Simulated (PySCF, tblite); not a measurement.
**CH12GeOSi3: geometry, infrared bands and NMR shifts**

What infrared bands and NMR shifts should CH12GeOSi3 (`C[Si@@H]([GeH3])[SiH2][SiH2]O`) show?

Programs: tblite 0.8.0 and PySCF 2.14.0, with density-fitted response routines of our own. Each step states its level of theory. These are calculated values for one molecule in the gas phase, unless marked as measured. Atoms count from 0, in the outputs and in this text.

## Step 1: The starting structure

18 atoms, charge 0, multiplicity 1; geometry from: force field or distance geometry start.

Bonds of the start (Å): C0–Si1 1.88, Si1–Ge2 2.31, Si1–Si3 2.23, Si3–Si4 2.25, Si4–O5 1.71, C0–H6 1.10, C0–H7 1.10, C0–H8 1.11, Si1–H9 1.46, Ge2–H10 1.55, Ge2–H11 1.54, Ge2–H12 1.57, Si3–H13 1.46, Si3–H14 1.46, Si4–H15 1.47, Si4–H16 1.47, O5–H17 0.98.

## Step 2: Optimising the geometry with GFN2-xTB

The job: settings as JSON, then the geometry in Å.

```
{"job": {"kind": "relax", "xc": "GFN2-xTB", "basis": "xTB"}, "charge": 0, "multiplicity": 1}
C     -1.299200    -1.874400     0.194800
Si    -1.219600    -0.194600    -0.635900
Ge    -1.580700     1.446600     0.953000
Si     0.811400     0.083300    -1.526000
Si     2.354400    -0.149600     0.088400
O      2.117600     1.054700     1.279500
H     -0.546300    -1.926700     0.997200
H     -1.106700    -2.659000    -0.551700
H     -2.313300    -2.016300     0.631700
H     -2.235500    -0.110800    -1.679800
H     -1.379600     2.837900     0.295400
H     -0.603000     1.266400     2.129000
H     -3.047700     1.335600     1.487200
H      0.913200     1.416900    -2.112900
H      1.027700    -0.935300    -2.551600
H      2.225800    -1.478100     0.703900
H      3.695700     0.001700    -0.505300
H      2.176900     1.908200     0.791500
```

The run is started by

```
$ OMP_NUM_THREADS=1 python probes_run.py task.json out
```

One launch serves the whole session: the jobs run in the order shown.

Output:

```text
step      E/eV     max force
  0    -528.83591    2.147
  1    -528.98623    1.204
  2    -529.08912    1.173
  3    -529.14627    1.056
  4    -529.25355    0.669
  5    -529.29187    0.583
  6    -529.35099    0.522
  7    -529.37451    0.481
  8    -529.39754    0.323
  9    -529.40949    0.264
 10    -529.41955    0.262
 11    -529.42594    0.298
 12    -529.43068    0.246
 13    -529.43398    0.139
 14    -529.43609    0.128
 15    -529.43741    0.075
 16    -529.43823    0.075
 17    -529.43889    0.070
 18    -529.43954    0.087
 19    -529.44022    0.074
 20    -529.44086    0.057
 21    -529.44130    0.050
 22    -529.44155    0.044
 23    -529.44176    0.038
 24    -529.44201    0.037
 25    -529.44233    0.051
 26    -529.44266    0.059
 27    -529.44293    0.041
 28    -529.44315    0.036
 29    -529.44342    0.041
 30    -529.44387    0.069
 31    -529.44456    0.097
 32    -529.44543    0.083
 33    -529.44620    0.058
 34    -529.44681    0.062
 35    -529.44748    0.089
 36    -529.44845    0.123
 37    -529.44960    0.115
 38    -529.45066    0.084
 39    -529.45166    0.073
 40    -529.45277    0.096
 41    -529.45434    0.142
 42    -529.45643    0.151
 43    -529.45855    0.115
 44    -529.46016    0.095
 45    -529.45628    0.563
 46    -529.46245    0.096
 47    -529.46386    0.091
 48    -529.46955    0.416
 49    -529.47434    0.117
 50    -529.48038    0.151
 51    -529.48167    0.700
 52    -529.49097    0.234
 53    -529.49730    0.229
 54    -529.50587    0.842
 55    -529.51768    0.343
 56    -529.52911    0.390
 57    -529.53840    0.868
 58    -529.55143    0.315
 59    -529.56671    0.358
 60    -529.58731    0.685
 61    -529.59469    0.482
 62    -529.60119    0.224
 63    -529.60695    0.387
 64    -529.61251    0.337
 65    -529.62201    0.214
 66    -529.62949    0.205
 67    -529.63613    0.254
 68    -529.63795    0.316
 69    -529.64112    0.246
 70    -529.64304    0.252
 71    -529.64610    0.140
 72    -529.64697    0.076
 73    -529.64777    0.063
 74    -529.64812    0.056
 75    -529.64861    0.058
 76    -529.64929    0.075
 77    -529.65029    0.081
 78    -529.65123    0.087
 79    -529.65183    0.065
 80    -529.65217    0.047
 81    -529.65245    0.047
 82    -529.65278    0.044
 83    -529.65312    0.037
 84    -529.65341    0.035
 85    -529.65365    0.040
 86    -529.65385    0.044
 87    -529.65407    0.043
 88    -529.65433    0.044
 89    -529.65465    0.054
 90    -529.65502    0.048
 91    -529.65534    0.041
 92    -529.65553    0.027
 93    -529.65563    0.022
 94    -529.65571    0.022
 95    -529.65580    0.028
 96    -529.65594    0.035
 97    -529.65609    0.035
 98    -529.65623    0.032
 99    -529.65634    0.030
100    -529.65644    0.028
101    -529.65654    0.037
102    -529.65663    0.034
103    -529.65669    0.023
104    -529.65673    0.015
105    -529.65678    0.017
106    -529.65687    0.025
107    -529.65695    0.024
108    -529.65700    0.013
109    -529.65702    0.011
110    -529.65704    0.011
111    -529.65707    0.017
112    -529.65711    0.021
113    -529.65715    0.019
114    -529.65718    0.011
115    -529.65719    0.006
```

Along the way: (not every step is listed)

```csv
step,energy from step 0 (eV),largest force (eV/Å)
0,0.0000,2.1466
1,-0.1503,1.2045
2,-0.2532,1.1728
3,-0.3104,1.0561
4,-0.4176,0.6689
5,-0.4560,0.5831
6,-0.5151,0.5220
7,-0.5386,0.4810
8,-0.5616,0.3228
18,-0.6036,0.0867
28,-0.6072,0.0361
38,-0.6147,0.0836
48,-0.6336,0.4158
58,-0.7155,0.3147
68,-0.8020,0.3156
78,-0.8153,0.0875
88,-0.8184,0.0437
98,-0.8203,0.0317
108,-0.8211,0.0133
110,-0.8211,0.0114
111,-0.8212,0.0168
112,-0.8212,0.0211
113,-0.8212,0.0191
114,-0.8213,0.0115
115,-0.8213,0.0064
```

Distances of close pairs at the start and the end, largest changes first:

```csv
bond,before (Å),after (Å),change (Å)
Si1–Si3,2.235,2.335,+0.101
Si4–O5,1.710,1.645,-0.065
Si3–Si4,2.245,2.307,+0.062
Ge2–H10,1.552,1.502,-0.050
Ge2–H12,1.565,1.517,-0.049
Si1–Ge2,2.313,2.350,+0.037
Ge2–H11,1.540,1.503,-0.037
C0–Si1,1.876,1.908,+0.032
```

The next job starts from the end point, and lists it.

## Step 3: Infrared spectrum with GFN2-xTB

The job: settings as JSON, then the geometry in Å.

```
{"job": {"kind": "ir", "xc": "GFN2-xTB", "basis": "xTB"}, "charge": 0, "multiplicity": 1}
C     -1.534856    -1.896568     0.152612
Si    -1.222594    -0.205048    -0.672377
Ge    -1.322002     1.432042     1.010666
Si     0.860907    -0.231972    -1.727053
Si     2.488800     0.259053    -0.167891
O      1.476060     0.835935     0.993275
H     -0.756917    -2.114967     0.880121
H     -1.544476    -2.702995    -0.574815
H     -2.486317    -1.912863     0.677868
H     -2.359792     0.028202    -1.587403
H     -0.562894     2.706481     0.776264
H     -0.925741     1.020151     2.400986
H     -2.724206     1.959559     1.246393
H      0.912868     0.725073    -2.847367
H      1.142034    -1.525681    -2.376362
H      3.252431    -0.845620     0.433621
H      3.483653     1.303532    -0.449738
H      1.814283     1.172004     1.819543
```

Output:

```text
mode    cm-1     km/mol
  1      23.3      0.54
  2      50.1      0.27
  3      98.0      1.51
  4     107.6      1.51
  5     127.2      1.80
  6     129.6      3.45
  7     155.6      4.45
  8     220.5      0.34
  9     235.5      0.04
 10     317.7      2.45
 11     325.9      7.86
 12     358.7      0.71
 13     385.6     79.60
 14     408.2     33.04
 15     418.1     40.33
 16     427.2     24.84
 17     481.7     32.74
 18     530.3     16.03
 19     549.4    405.50
 20     598.9    102.65
 21     611.2     53.74
 22     620.7    232.45
 23     707.1    264.83
 24     728.5     71.30
 25     794.4    417.58
 26     808.3    109.05
 27     815.8    231.87
 28     827.4    420.52
 29     836.5    231.30
 30     849.6    120.17
 31     877.3    197.05
 32     899.5    140.91
 33     920.3    121.11
 34    1363.6      7.21
 35    1485.8      0.24
 36    1488.4      0.84
 37    1856.0    392.81
 38    1951.1    454.55
 39    1997.6    487.68
 40    2106.0    366.19
 41    2134.3    106.46
 42    2140.9    206.76
 43    2159.7    825.04
 44    2195.2    219.23
 45    3021.0     32.50
 46    3025.3     14.09
 47    3034.5     18.99
 48    3649.8      9.54
```

The strongest bands and the atoms that carry them (share of the mass-weighted mode):

```csv
cm⁻¹,km/mol,atoms
549,405.5,"H9 58 %, H13 15 %"
794,417.6,"H7 25 %, H8 22 %, C0 10 %"
827,420.5,"O5 44 %, Si4 19 %"
1856,392.8,"H12 72 %, H11 15 %, H10 12 %"
1951,454.6,"H11 46 %, H10 26 %, H12 26 %"
1998,487.7,"H10 61 %, H11 37 %"
2106,366.2,H9 95 %
2160,825.0,"H15 50 %, H16 23 %, H13 16 %"
```

## Step 4: NMR shieldings: PBE0/pcSseg-1

Same as in step 3 but for these lines:

```diff
@@ -1,2 +1,2 @@
-{"job": {"kind": "ir", "xc": "GFN2-xTB", "basis": "xTB"}, "charge": 0, "multiplicity": 1}
+{"job": {"kind": "nmr", "xc": "PBE0", "basis": "pcSseg-1"}, "charge": 0, "multiplicity": 1}
 C     -1.534856    -1.896568     0.152612
```

With the program's defaults for keys left out, this is: GIAO PBE0/pcSseg-1 NMR shielding, non-relativistic, gas phase.

Output:

```text
coarse grid: 66680 points
cycle   1  E = -3064.8999981833  dE = -4.566e-01  |g| = 1.103e+00  |ddm| = 3.833e+00
cycle   2  E = -3064.7348495364  dE =  1.651e-01  |g| = 1.394e+00  |ddm| = 1.815e+00
cycle   3  E = -3065.0284984488  dE = -2.936e-01  |g| = 2.279e-01  |ddm| = 1.391e+00
cycle   4  E = -3065.0370887184  dE = -8.590e-03  |g| = 6.288e-02  |ddm| = 2.041e-01
cycle   5  E = -3065.0375347204  dE = -4.460e-04  |g| = 1.044e-02  |ddm| = 5.174e-02
cycle   6  E = -3065.0375584197  dE = -2.370e-05  |g| = 2.287e-03  |ddm| = 1.502e-02
cycle   7  E = -3065.0375599856  dE = -1.566e-06  |g| = 7.273e-04  |ddm| = 4.012e-03
final grid: 135696 points
cycle   8  E = -3065.0375376726  dE = -1.195e-08  |g| = 8.753e-04  |ddm| = 2.522e-03
cycle   9  E = -3065.0375375664  dE =  1.062e-07  |g| = 1.100e-03  |ddm| = 2.001e-03
cycle  10  E = -3065.0375378629  dE = -2.965e-07  |g| = 4.013e-05  |ddm| = 1.067e-03
cycle  11  E = -3065.0375378633  dE = -3.879e-10  |g| = 1.356e-05  |ddm| = 5.741e-05
converged SCF energy = -3065.0375378633

GIAO shielding tensors (ppm)
atom      isotropic    diamagn.    paramagn.     s11        s22        s33       span
  0 C      192.123     252.862     -60.739    187.520    193.145    195.704      8.184
  1 Si     423.469     880.387    -456.918    400.634    414.745    455.028     54.394
  2 Ge    1677.598    2757.160   -1079.563   1628.815   1662.958   1741.020    112.206
  3 Si     467.817     881.546    -413.729    436.841    468.055    498.556     61.715
  4 Si     366.952     879.350    -512.397    296.847    346.963    457.046    160.199
  5 O      313.204     396.043     -82.839    255.638    314.865    369.109    113.470
  6 H       31.413      32.317      -0.904     26.641     30.158     37.441     10.800
  7 H       31.240      29.786       1.455     25.798     28.385     39.537     13.739
  8 H       31.160      29.592       1.568     25.653     28.705     39.123     13.470
  9 H       27.388      29.251      -1.863     24.105     24.584     33.475      9.370
 10 H       28.362      30.486      -2.124     21.084     24.766     39.235     18.152
 11 H       28.571      31.143      -2.572     21.970     24.480     39.263     17.292
 12 H       28.403      29.720      -1.317     21.255     22.443     41.511     20.257
 13 H       28.115      29.463      -1.348     24.794     25.082     34.470      9.676
 14 H       28.370      29.710      -1.340     24.661     25.800     34.648      9.987
 15 H       26.144      28.592      -2.449     22.656     24.128     31.647      8.992
 16 H       26.097      27.965      -1.869     22.473     24.177     31.639      9.165
 17 H       31.331      32.673      -1.342     21.398     27.634     44.962     23.564
```

Wall time 67 s (1 thread of Arm Neoverse N1, shared host); peak memory 0.88 GiB.

The references, computed at this level on geometries of the same kind, shield at (ppm): 1H TMS 31.72, 13C TMS 186.9, 29Si TMS 349.2, 17O H2O 336.1, 73Ge GeMe4 1331. Their shielding less the atom's gives the shift. The references are single molecules in the gas phase, so shifts against H2O, NH3, PH3, H3PO4 or CFCl3 are not on the usual liquid scales and can be off by tens of ppm. Atoms listed in one row are averaged.

```csv
atoms,environment,σ (ppm),δ (ppm)
C0,methyl carbon bonded to Si,192.1,-5.2
H16,"hydrogen on a silicon bonded to O, Si",26.10,5.62
H15,"hydrogen on a silicon bonded to O, Si",26.14,5.57
H9,"hydrogen on a silicon bonded to C, Ge, Si",27.39,4.33
H13,hydrogen on a silicon bonded to 2 Si,28.12,3.60
H14,hydrogen on a silicon bonded to 2 Si,28.37,3.35
"H10, H11, H12",hydrogen on a germanium bonded to Si,28.45,3.27
"H6, H7, H8",hydrogen on a methyl carbon bonded to Si,31.27,0.45
H17,hydrogen on an oxygen bonded to Si,31.33,0.39
Si4,"silicon bonded to O, Si, 2 H",367.0,-17.8
Si1,"silicon bonded to C, Ge, Si, H",423.5,-74.3
Si3,"silicon bonded to 2 Si, 2 H",467.8,-118.7
Ge2,"germanium bonded to Si, 3 H",1678,-347
O5,"oxygen bonded to Si, H",313.2,22.9
```

The run also stored atomic charges by several schemes (e):

```csv
atoms,Mulliken,IAO,Hirshfeld,ESP fit
C0,-0.60,-0.69,-0.21,-0.63
Si1,0.33,0.38,0.21,0.50
Ge2,-0.11,0.19,0.17,-0.04
Si3,-0.06,0.12,0.14,-0.04
Si4,0.64,0.73,0.31,0.61
O5,-0.59,-0.79,-0.27,-0.68
```

Mayer bond orders: C0–Si1 0.95, Si1–Ge2 0.88, Si1–Si3 0.88, Si3–Si4 0.88, Si4–O5 0.95.

## Step 5: Results

| quantity | value |
| --- | --- |
| strongest single infrared mode (GFN2-xTB) | 2160 cm⁻¹, 825 km/mol |
| zero-point energy (GFN2-xTB) | 71.3 kcal/mol |
| 13C shifts against TMS (PBE0/pcSseg-1) | -5.2 ppm |
| 1H shifts against TMS (PBE0/pcSseg-1, means over atoms taken as alike) | 5.62, 5.57, 4.33, 3.60, 3.35, 3.27, 0.45, 0.39 ppm |
| 29Si shifts against TMS (PBE0/pcSseg-1) | -17.8, -74.3, -118.7 ppm |
| 73Ge shifts against GeMe4 (PBE0/pcSseg-1) | -347 ppm |
| 17O shifts against H2O (PBE0/pcSseg-1) | 22.9 ppm |

The optimisation took 115 steps and gained 0.821 eV; among the close pairs (by a distance rule), Si1–Si3 changed most, from 2.235 to 2.335 Å. No mode is imaginary among the 48: a minimum at this level. The strongest single mode, at 2160 cm⁻¹, moves mainly H15 and H16. Unscaled tight-binding wavenumbers are off by several per cent, some by more. Its intensities can rank the bands wrongly. At PBE0/pcSseg-1: The widest tensor belongs to Si4: span 160 ppm, with a paramagnetic part of -512 ppm. Spin-orbit coupling is left out, which matters for shieldings and couplings at and beside the heavy atoms.
